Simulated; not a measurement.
# Si2BTe: what a guessed cell relaxes into, part 2 of 2

The task: take a trial cell of Si2BTe to zero force and stress.

DFT PBE, scalar-relativistic, plane waves, PAW.

### 4 Final relaxation

The end of the coarse run is made exact in the group found at a tolerance of 0.06 Å and reduced to its primitive cell.

The input, input.yaml:

```yaml
crystal:
  lattice:
    - [2.8676281404, 0.0, 0.0]
    - [0.0, 2.8676281404, 0.0]
    - [0.0, 0.0, 9.0914710179]
  atoms:
    - { symbol: Si, position: [0.5, 0.5, 0.8634076391] }
    - { symbol: Si, position: [0.5, 0.5, 0.1365923609] }
    - { symbol: B, position: [0.0, 0.0, 0.0] }
    - { symbol: Te, position: [0.0, 0.0, 0.5] }
basis:
  ecutwfc: 420
kpoints:
  mp_grid: { grid: [16, 16, 6] }
hamiltonian:
  xc: pbe
scf:
  occupations: { method: gaussian, width: 0.1 }
output:
  forces: true
  stress: true
  eigenvalues: true
relax:
  adjacent_minimum: "off"
  f_tol: 0.01
  max_steps: 80
  cell: { stress_tol: 0.05 }
```

Command:

```console
$ dft run input.yaml --threads 1 --pin off --max-ram 2048MiB --backend cpu --events-out ev --progress --plain --runs-dir out
```

Output:

```text
Warning: RAYON_NUM_THREADS=1 ignored (pool sized by the plan → 1); use --threads N
Engine: dft, aarch64-unknown-linux-gnu
Pseudopotentials: kind: paw
Pseudopotential: Si, paw, valence charge 4, recommended cutoff 420 eV (normal), Si.paw
Pseudopotential: B, paw, valence charge 3, recommended cutoff 420 eV (normal), B.paw
Pseudopotential: Te, paw, valence charge 16, recommended cutoff 420 eV (normal), Te.paw
Functional definition: PBE
  parameter kappa = 0.804
  parameter beta = 0.06672455060314922
  exchange = pbe_x(kappa = kappa, mu = beta*pi^2/3)
  correlation = pbe_c(beta = beta)
Crystal: 4 atoms, lattice volume = 74.762 Å³
Basis set: ecut = 420 eV, 1467 PW (Γ), exchange–correlation on 40×40×128 points (8 copies of the dense FFT grid, shifted against one another)
Bands: 18, of which v1, the nominal top of the filled ones, is band 14 counted from 1 (13 counted from 0)
Symmetry: 16 space group operations
Space group: P4/mmm (ITA 123), of the structure as read, at distance tolerance 4.2e-5 Å
k-points: 180 of 1536
Non-local potential: Si, projectors of the file, l = 0: 2, l = 1: 2, l = 2: 2
Non-local potential: B, projectors of the file, l = 0: 2, l = 1: 2, l = 2: 1
Non-local potential: Te, projectors of the file, l = 0: 2, l = 1: 2, l = 2: 2, l = 3: 2
PAW form: soft (Blöchl's): semilocal exchange-correlation on the pseudo side does not see the compensation charge
PAW one-centre angular grid: Si, 110 points (default); XC on 64 Gauss nodes
PAW one-centre angular grid: B, 110 points (default); XC on 64 Gauss nodes
PAW one-centre angular grid: Te, 590 points (default); XC on 64 Gauss nodes
Initial density: superposition of atomic densities (neutral atoms: chi_scale 0, normalization atom), corrected by the library's trained network
Initial wavefunctions: pseudopotential atomic-orbital guess
Functional: x = pbe(κ = 0.804, μ = 0.2195149727645171), c = pbe(β = 0.06672455060314922)
SCF iter   1: F=—  HF=-8404.200117 eV  |F-HF|=—  |Δ(HF+E_count)|=         —  Δρ=4.14e-3  dr2=1.21e-1  ethr=1.77e-3  ⟨swp⟩=5.8  Hψ=17437  notcnv=0
preconditioner: auto → Kerker (q_TF=auto, 2.302 Å⁻¹)  [metal: Δε(μ)=0.009 eV  Ē_g=8.255 eV  σ=0.100 eV  W_gap=0.05  n_scr=18 (ndim 8)  ℏωp=17.7 eV  f_vac=0.000  D(μ)=2.45/eV (n_scr^D=18)]
SCF iter   2: F=—  HF=-8404.192614 eV  |F-HF|=—  |Δ(HF+E_count)|=   7.50e-3  Δρ=2.10e-3  dr2=2.26e-2  ethr=4.49e-4  ⟨swp⟩=1.0  Hψ=4683  notcnv=0  defer=1
SCF iter   3: F=—  HF=-8404.190672 eV  |F-HF|=—  |Δ(HF+E_count)|=   1.94e-3  Δρ=7.98e-4  dr2=3.87e-3  ethr=8.38e-5  ⟨swp⟩=1.0  Hψ=3141  notcnv=0  defer=1
SCF iter   4: F=—  HF=-8404.190194 eV  |F-HF|=—  |Δ(HF+E_count)|=   4.77e-4  Δρ=2.64e-4  dr2=1.69e-4  ethr=1.43e-5  ⟨swp⟩=1.3  Hψ=3196  notcnv=0  defer=1
SCF iter   5: F=—  HF=-8404.190170 eV  |F-HF|=—  |Δ(HF+E_count)|=   2.46e-5  Δρ=8.63e-5  dr2=8.22e-6  ethr=6.26e-7  ⟨swp⟩=2.0  Hψ=4528  notcnv=0  defer=1
SCF iter   6: F=—  HF=-8404.190174 eV  |F-HF|=—  |Δ(HF+E_count)|=   3.86e-6  Δρ=2.77e-5  dr2=7.62e-7  ethr=3.05e-8  ⟨swp⟩=2.4  Hψ=5411  notcnv=0  defer=1
SCF iter   7: F=—  HF=-8404.190174 eV  |F-HF|=—  |Δ(HF+E_count)|=   1.47e-7  Δρ=6.33e-6  dr2=1.21e-7  ethr=3.70e-10  ⟨swp⟩=7.5  Hψ=15046  notcnv=0
SCF iter   8: F=-8404.190174 eV  HF=-8404.190174 eV  |F-HF|=6.95e-10  |Δ(HF+E_count)|=   4.98e-9  Δρ=1.59e-6  dr2=3.06e-9  ethr=3.70e-10  ⟨swp⟩=4.1  Hψ=10426  notcnv=0
SCF 1 converged in 8 iterations: F = -8404.190174 eV  dr2 = 3.06e-9
relax step   1: F+E_penalty+E_count = -8404.19017370 eV  Δ(F+E_penalty+E_count) = +0.000e0 eV  max|allowed force component| = 4.280e-1 eV/Å  Δτ_max = 0.0000 Å  P = -0.328 GPa  Ω = 74.762 Å³  (8 SCF iters, dr2 threshold 1.00e-7 eV, accepted)
Crystal: 4 atoms, lattice volume = 75.222 Å³
Initial density: handed on by an earlier stage of this run
Initial wavefunctions: those handed on with the density
iter 1 solved again at ethr=3.39e-5 eV; its pass at ethr=3.10e-3 eV (dr2=9.16e-3 eV) is discarded
SCF iter   1: F=—  HF=-8404.211337 eV  |F-HF|=—  |Δ(HF+E_count)|=         —  Δρ=1.77e-3  dr2=9.49e-3  ethr=3.39e-5  ⟨swp⟩=1.4  Hψ=20413  notcnv=0
preconditioner: auto → Kerker (q_TF=auto, 2.300 Å⁻¹)  [metal: Δε(μ)=0.018 eV  Ē_g=8.188 eV  σ=0.100 eV  W_gap=0.10  n_scr=18 (ndim 8)  ℏωp=17.7 eV  f_vac=0.000  D(μ)=1.82/eV (n_scr^D=6)]
SCF iter   2: F=—  HF=-8404.210220 eV  |F-HF|=—  |Δ(HF+E_count)|=   1.12e-3  Δρ=9.94e-4  dr2=2.76e-3  ethr=3.39e-5  ⟨swp⟩=1.0  Hψ=3240  notcnv=0
SCF iter   3: F=—  HF=-8404.209717 eV  |F-HF|=—  |Δ(HF+E_count)|=   5.03e-4  Δρ=1.34e-4  dr2=4.14e-5  ethr=1.02e-5  ⟨swp⟩=1.8  Hψ=3839  notcnv=0
SCF iter   4: F=—  HF=-8404.209721 eV  |F-HF|=—  |Δ(HF+E_count)|=   4.66e-6  Δρ=5.67e-5  dr2=4.29e-6  ethr=1.53e-7  ⟨swp⟩=2.4  Hψ=4783  notcnv=0
SCF iter   5: F=-8404.209720 eV  HF=-8404.209721 eV  |F-HF|=2.24e-7  |Δ(HF+E_count)|=   8.02e-7  Δρ=9.58e-6  dr2=3.11e-7  ethr=1.48e-9  ⟨swp⟩=4.4  Hψ=15723  notcnv=0
SCF 2 converged in 5 iterations: F = -8404.209720 eV  dr2 = 3.11e-7
relax step   2: F+E_penalty+E_count = -8404.20972038 eV  Δ(F+E_penalty+E_count) = -1.955e-2 eV  max|allowed force component| = 1.628e-1 eV/Å  Δτ_max = 0.0174 Å  P = -0.732 GPa  Ω = 75.222 Å³  energy of the carried Pulay correction = -1.420e-4 eV  (5 SCF iters, dr2 threshold 4.00e-7 eV, accepted)
Crystal: 4 atoms, lattice volume = 74.842 Å³
Basis set: ecut = 420 eV, 1451 PW (Γ), exchange–correlation on 40×40×128 points (8 copies of the dense FFT grid, shifted against one another)
iter 1 solved again at ethr=3.32e-5 eV; its pass at ethr=3.10e-3 eV (dr2=8.97e-3 eV) is discarded
SCF iter   1: F=—  HF=-8404.213514 eV  |F-HF|=—  |Δ(HF+E_count)|=         —  Δρ=1.27e-3  dr2=9.22e-3  ethr=3.32e-5  ⟨swp⟩=1.1  Hψ=17349  notcnv=0
preconditioner: auto → Kerker (q_TF=auto, 2.302 Å⁻¹)  [metal: Δε(μ)=0.019 eV  Ē_g=8.227 eV  σ=0.100 eV  W_gap=0.10  n_scr=18 (ndim 8)  ℏωp=17.7 eV  f_vac=0.000  D(μ)=1.96/eV (n_scr^D=6)]
SCF iter   2: F=—  HF=-8404.212691 eV  |F-HF|=—  |Δ(HF+E_count)|=   8.23e-4  Δρ=5.59e-4  dr2=2.21e-3  ethr=3.32e-5  ⟨swp⟩=1.0  Hψ=3240  notcnv=0
SCF iter   3: F=—  HF=-8404.212430 eV  |F-HF|=—  |Δ(HF+E_count)|=   2.60e-4  Δρ=1.44e-4  dr2=1.07e-4  ethr=8.18e-6  ⟨swp⟩=1.1  Hψ=3308  notcnv=0
SCF iter   4: F=—  HF=-8404.212430 eV  |F-HF|=—  |Δ(HF+E_count)|=   6.38e-7  Δρ=6.01e-5  dr2=5.81e-6  ethr=3.94e-7  ⟨swp⟩=1.9  Hψ=3715  notcnv=0
SCF iter   5: F=-8404.212429 eV  HF=-8404.212429 eV  |F-HF|=2.34e-7  |Δ(HF+E_count)|=   4.49e-7  Δρ=1.17e-5  dr2=3.41e-7  ethr=1.48e-9  ⟨swp⟩=4.1  Hψ=14732  notcnv=0
SCF 3 converged in 5 iterations: F = -8404.212429 eV  dr2 = 3.41e-7
relax step   3: F+E_penalty+E_count = -8404.21242908 eV  Δ(F+E_penalty+E_count) = -2.709e-3 eV  max|allowed force component| = 1.054e-3 eV/Å  Δτ_max = 0.0100 Å  P = -0.087 GPa  Ω = 74.842 Å³  energy of the carried Pulay correction = -2.486e-5 eV  (5 SCF iters, dr2 threshold 4.00e-7 eV, accepted)
Crystal: 4 atoms, lattice volume = 74.796 Å³
iter 1 solved again at ethr=5.80e-8 eV; its pass at ethr=3.10e-3 eV (dr2=1.57e-5 eV) is discarded
SCF iter   1: F=—  HF=-8404.212475 eV  |F-HF|=—  |Δ(HF+E_count)|=         —  Δρ=8.24e-5  dr2=1.59e-5  ethr=5.80e-8  ⟨swp⟩=2.0  Hψ=19981  notcnv=0
preconditioner: auto → Kerker (q_TF=auto, 2.302 Å⁻¹)  [metal: Δε(μ)=0.039 eV  Ē_g=8.236 eV  σ=0.100 eV  W_gap=0.21  n_scr=18 (ndim 8)  ℏωp=17.7 eV  f_vac=0.000  D(μ)=1.92/eV (n_scr^D=6)]
SCF iter   2: F=—  HF=-8404.212484 eV  |F-HF|=—  |Δ(HF+E_count)|=   8.45e-6  Δρ=3.80e-5  dr2=3.47e-6  ethr=5.80e-8  ⟨swp⟩=1.2  Hψ=3288  notcnv=0
SCF iter   3: F=—  HF=-8404.212483 eV  |F-HF|=—  |Δ(HF+E_count)|=   5.65e-7  Δρ=1.35e-5  dr2=4.10e-7  ethr=1.28e-8  ⟨swp⟩=1.5  Hψ=3454  notcnv=0
SCF iter   4: F=-8404.212483 eV  HF=-8404.212483 eV  |F-HF|=2.78e-9  |Δ(HF+E_count)|=   4.09e-8  Δρ=3.46e-6  dr2=1.28e-8  ethr=1.84e-10  ⟨swp⟩=3.6  Hψ=12456  notcnv=0
SCF 4 converged in 4 iterations: F = -8404.212483 eV  dr2 = 1.28e-8
relax step   4: F+E_penalty+E_count = -8404.21248333 eV  Δ(F+E_penalty+E_count) = -5.426e-5 eV  max|allowed force component| = 6.155e-5 eV/Å  Δτ_max = 0.0005 Å  P = +0.009 GPa  Ω = 74.796 Å³  energy of the carried Pulay correction = -1.048e-5 eV  (4 SCF iters, dr2 threshold 4.98e-8 eV, accepted)
Initial wavefunctions: pseudopotential atomic-orbital guess (no wavefunctions were taken with the density)
iter 1 solved again at ethr=1.76e-7 eV; its pass at ethr=3.10e-3 eV (dr2=4.74e-5 eV) is discarded
SCF iter   1: F=—  HF=-8404.212480 eV  |F-HF|=—  |Δ(HF+E_count)|=         —  Δρ=7.41e-5  dr2=1.08e-7  ethr=1.76e-7  ⟨swp⟩=3.1  Hψ=26178  notcnv=0
preconditioner: auto → Kerker (q_TF=auto, 2.302 Å⁻¹)  [metal: Δε(μ)=0.039 eV  Ē_g=8.236 eV  σ=0.100 eV  W_gap=0.22  n_scr=18 (ndim 8)  ℏωp=17.7 eV  f_vac=0.000  D(μ)=1.92/eV (n_scr^D=6)]
SCF iter   2: F=—  HF=-8404.212517 eV  |F-HF|=—  |Δ(HF+E_count)|=   3.70e-5  Δρ=3.76e-5  dr2=3.09e-8  ethr=4.01e-10  ⟨swp⟩=2.5  Hψ=5720  notcnv=0
SCF iter   3: F=—  HF=-8404.212525 eV  |F-HF|=—  |Δ(HF+E_count)|=   8.25e-6  Δρ=1.19e-6  dr2=1.10e-9  ethr=1.14e-10  ⟨swp⟩=2.0  Hψ=4540  notcnv=0
SCF iter   4: F=—  HF=-8404.212525 eV  |F-HF|=—  |Δ(HF+E_count)|=   1.56e-9  Δρ=6.46e-7  dr2=4.05e-10  ethr=4.07e-12  ⟨swp⟩=2.1  Hψ=4519  notcnv=0
SCF iter   5: F=-8404.212525 eV  HF=-8404.212525 eV  |F-HF|=1.27e-11  |Δ(HF+E_count)|=   1.33e-9  Δρ=1.21e-7  dr2=3.21e-11  ethr=1.00e-12  ⟨swp⟩=3.7  Hψ=12774  notcnv=0
SCF 5 converged in 5 iterations: F = -8404.212525 eV  dr2 = 3.21e-11
relax step   5: F+E_penalty+E_count = -8404.21252476 eV  Δ(F+E_penalty+E_count) = -4.142e-5 eV  max|allowed force component| = 2.557e-6 eV/Å  Δτ_max = 0.0000 Å  P = +0.009 GPa  Ω = 74.796 Å³  stress off target by 1.73e-2 GPa  SCF on the basis re-selected at this cell (its energy is not comparable with the rows above)  (5 SCF iters)
basis re-selected at this cell: Δ(F+E_penalty+E_count) = -4.142e-5 eV, ΔP = -0.001 GPa vs the last step (what re-selecting the basis moved, of the pressure what is left beyond the Pulay correction that the steps carried, after the strain that the cell walked since its last selection, with what the two solves' SCF thresholds leave and, on support functions, any second-order correction that the steps lacked; it is no measure of the basis error at this ecutwfc). This SCF's stress stands 1.73e-2 GPa from its target on what of the cell is left free (relax.cell.stress_tol is 5.00e-2 GPa) and its largest allowed force component is 2.56e-6 eV/Å (relax.f_tol is 1.00e-2 eV/Å): within both
SCF converged after 5 iterations
Free energy (F): -8404.212525 eV
Harris-Foulkes:  -8404.212525 eV  (|F-HF|=1.27e-11)
Internal energy: -8404.202907 eV  (E = F + TS)
E sigma→0 (E₀):  -8404.207716 eV
Entropy (-TS):   -0.009618 eV (-2.405 meV/atom)
Fermi energy:    8.612208 eV
--- Per-component energies (eV) ---
  E_band       = -230.710464
  E_kinetic    = 302.849144
  E_local      = -1925.391263  (includes V_loc(G=0)·N_el)
  E_nonlocal   = -246.281093
  E_hartree    = 1128.938113
  E_xc         = -265.628274
  E_vxc        = -234.153116  (∫ρ·V_xc dr)
  E_paw        = -5764.603132  (= ΣΔE_a)
  E_vpaw       = -385.610212  (= ΣTr[D̂ρ^β])
  E_aug_tail   = -0.000174  (compensation charges beyond the density's cutoff)
  E_ewald      = -1634.086227
  E_smearing   = -0.009618  (= −TS)
  E_closure    = 0.000000  (closes the sum)
  Σ components = -8404.212525   (vs F -8404.212525, Δ=0.00e0)
--- Forces (eV/Å), atoms counted from 1 ---
  atom   1  Si    -0.00000000     0.00000000    -0.00000256
  atom   2  Si     0.00000000    -0.00000000     0.00000256
  atom   3  B      0.00000000     0.00000000     0.00000000
  atom   4  Te     0.00000000     0.00000000     0.00000000
  max |Σ_I F_I| component: 8.43e-30 eV/Å
--- Stress (GPa, compression-positive) ---
        0.017303      -0.000000      -0.000000
       -0.000000       0.017303      -0.000000
       -0.000000      -0.000000      -0.008211
  P = ⅓ Tr σ = 0.0088 GPa (0.088 kbar)
--- Band table (eV; the first three rows and the last of 180) ---
  k-point 0: bands = ["-28.8324", "-28.6373", "-28.5506", "-28.5138", "-28.5138", "-5.5055", "-4.9757", "-0.6469", "4.3908", "4.6035", "8.7893", "8.7893", "10.4842", "12.2987", "12.2987", "12.3151", "13.8731", "15.0064"]
  k-point 1: bands = ["-28.8324", "-28.6373", "-28.5506", "-28.5139", "-28.5139", "-5.4941", "-4.9932", "-0.6057", "3.7253", "5.4098", "8.7896", "8.7896", "10.1062", "12.2936", "12.2936", "12.3203", "13.8754", "15.0264"]
  k-point 2: bands = ["-28.8324", "-28.6373", "-28.5507", "-28.5139", "-28.5139", "-5.4687", "-5.0305", "-0.5185", "3.1972", "6.3342", "8.7902", "8.7902", "9.3015", "12.2836", "12.2836", "12.3261", "13.8799", "15.0671"]
  k-point 179: bands = ["-28.7448", "-28.5620", "-28.5620", "-28.5562", "-28.4481", "0.9226", "2.5581", "2.7429", "2.7429", "3.9547", "4.2554", "4.2554", "7.0141", "7.9648", "7.9648", "8.2024", "9.5640", "9.9537"]
--- Relaxed structure (4 steps of the walk, 4 accepted, 1 SCFs on fresh bases) ---
  F+E_penalty+E_count = -8404.21252476 eV   max|allowed force component| = 2.557e-6 eV/Å   (the final SCF, on the basis selected at the relaxed cell)
  cell:  # Å, volume = 74.7956 Å³
    - [2.8834524702957807, 5.244008278237269e-34, 5.047357967803371e-33]
    - [5.244008278237269e-34, 2.8834524702957807, 6.358360037362688e-33]
    - [1.7664592872249931e-32, 2.0158417748332277e-32, 8.996026923709016]
  atoms:
    - { symbol: Si, position: [0.49999999999999994, 0.49999999999999994, 0.8664796508704433] }
    - { symbol: Si, position: [0.49999999999999994, 0.49999999999999994, 0.13352034912955665] }
    - { symbol: B, position: [3.3521510226020715e-33, 3.4669282538592353e-34, 1.8535929972398306e-35] }
    - { symbol: Te, position: [-8.254647298036617e-33, -9.131020648927021e-34, 0.5] }
```

It took 62 s on 1 thread of Arm Neoverse V2, shared host; peak memory 0.49 GiB.

Relaxation path:

```
step  E - E(step 1) (eV/cell)  largest force component (eV/Å)  pressure (GPa)  volume (Å³)
   1                   0.0000                          0.4280           -0.33        74.76
   2                  -0.0195                          0.1628           -0.73        75.22
   3                  -0.0223                          0.0011           -0.09        74.84
   4                  -0.0223                          0.0001            0.01        74.80
   5                  -0.0224                          0.0000            0.01        74.80
```

Step 1 is the start. Step 5 repeats the geometry before it on a plane-wave basis chosen anew for that cell, so its energy need not be comparable with the rows above.

|  | before | after | change |
| --- | --- | --- | --- |
| a (Å) | 2.868 | 2.883 | +0.6 % |
| b (Å) | 2.868 | 2.883 | +0.6 % |
| c (Å) | 9.091 | 8.996 | -1.0 % |
| volume (Å³/atom) | 18.69 | 18.70 | 0.0 % |
| shortest distance (Å) | 2.378 | 2.366 | -0.5 % |
| space group (0.01 Å) | P4/mmm | P4/mmm | same |

Forces and stress were held to the start's 16 operations: a distortion of lower symmetry was not tested.

### 5 Variant: mp_grid.grid [13, 13, 5]

Changes to input.yaml since step 4:

```diff
@@ -13,3 +13,3 @@
 kpoints:
-  mp_grid: { grid: [16, 16, 6] }
+  mp_grid: { grid: [13, 13, 5] }
 hamiltonian:
@@ -20,4 +20,4 @@
   forces: true
+  eigenvalues: true
   stress: true
-  eigenvalues: true
 relax:
```

Command:

```console
$ dft run input.yaml --threads 1 --pin off --max-ram 2048MiB --backend cpu --events-out ev --progress --plain --runs-dir out
```

Output, cut to the lines that bear on the results:

```text
Warning: RAYON_NUM_THREADS=1 ignored (pool sized by the plan → 1); use --threads N
[...]
Pseudopotentials: kind: paw
Pseudopotential: Si, paw, valence charge 4, recommended cutoff 420 eV (normal), Si.paw
Pseudopotential: B, paw, valence charge 3, recommended cutoff 420 eV (normal), B.paw
Pseudopotential: Te, paw, valence charge 16, recommended cutoff 420 eV (normal), Te.paw
Functional definition: PBE
[...]
Crystal: 4 atoms, lattice volume = 74.762 Å³
Basis set: ecut = 420 eV, 1467 PW (Γ), exchange–correlation on 40×40×128 points (8 copies of the dense FFT grid, shifted against one another)
Bands: 18, of which v1, the nominal top of the filled ones, is band 14 counted from 1 (13 counted from 0)
Symmetry: 16 space group operations
Space group: P4/mmm (ITA 123), of the structure as read, at distance tolerance 4.2e-5 Å
k-points: 84 of 845
[...]
  P = ⅓ Tr σ = 0.0393 GPa (0.393 kbar)
--- Band table (eV; the first three rows and the last of 84) ---
  k-point 0: bands = ["-29.2175", "-29.0253", "-28.8901", "-28.8659", "-28.8659", "-5.7981", "-5.1999", "-0.7511", "4.1481", "4.4496", "8.5430", "8.5430", "10.1774", "11.9069", "11.9069", "12.0192", "13.6461", "14.7421"]
[...]
--- Relaxed structure (4 steps of the walk, 4 accepted, 1 SCFs on fresh bases) ---
  F+E_penalty+E_count = -8404.21372422 eV   max|allowed force component| = 1.469e-3 eV/Å   (the final SCF, on the basis selected at the relaxed cell)
  cell:  # Å, volume = 76.1629 Å³
    - [2.888866028257062, -8.275700564093189e-34, -3.33977777220236e-32]
    - [-8.603451081483017e-34, 2.888866028257062, -1.1799018626033855e-33]
    - [-1.0577973849382607e-31, -3.7407373141235155e-33, 9.126174778058509]
  atoms:
    - { symbol: Si, position: [0.5, 0.5, 0.8700010384664845] }
    - { symbol: Si, position: [0.5, 0.5, 0.1299989615335153] }
    - { symbol: B, position: [-3.08337554049244e-33, 8.395134629095388e-35, -2.9813716898806646e-21] }
    - { symbol: Te, position: [9.99099725249499e-33, -6.380302318112496e-34, 0.5] }
```

It took 30 s on 1 thread of Arm Neoverse V2, shared host; peak memory 0.4 GiB.

```csv
run,ending,energy change,pressure (GPa),gap (eV),force (eV/Å),cycles,time
step 4,converged,0,0.0,0.00,0.00,-,62 s
variant,converged,-0.3 meV/atom,0.0,0.00,0.00,-,30 s
```

Changing the k-point mesh moves the energy by -0.3 meV/atom, and the final volume goes from 74.80 to 76.16 Å³. Sampling errors of the energy have no fixed sign. Cost: 30 s against 62 s.

### 6 Summary of results

What follows sums up all 2 parts. Changes of volume or cell count from the first structure of part 1.

| quantity | value |
| --- | --- |
| symmetry at the end (tolerance 0.05 Å) | space group P4/mmm (No. 123) |
| conventional cell | a = 2.883 Å, b = 2.883 Å, c = 8.996 Å, α = 90.00°, β = 90.00°, γ = 90.00° |
| volume | 18.70 Å³/atom |
| energy over the elements | +0.82 eV/atom |
| gap on the mesh | none (metal) |

**Reading.** The space group P4/mmm (No. 123) is kept, and the volume per atom shrinks by 5.2 % from the first guess. The formation energy is positive, so the separate elements lie lower. No finished test with a distortion of lower symmetry is shown, so the end may be a saddle point. Spin-orbit coupling is left out for Te. Layers here are held mostly by dispersion, which this level lacks, so their spacing and the stiffness across them are unreliable there.
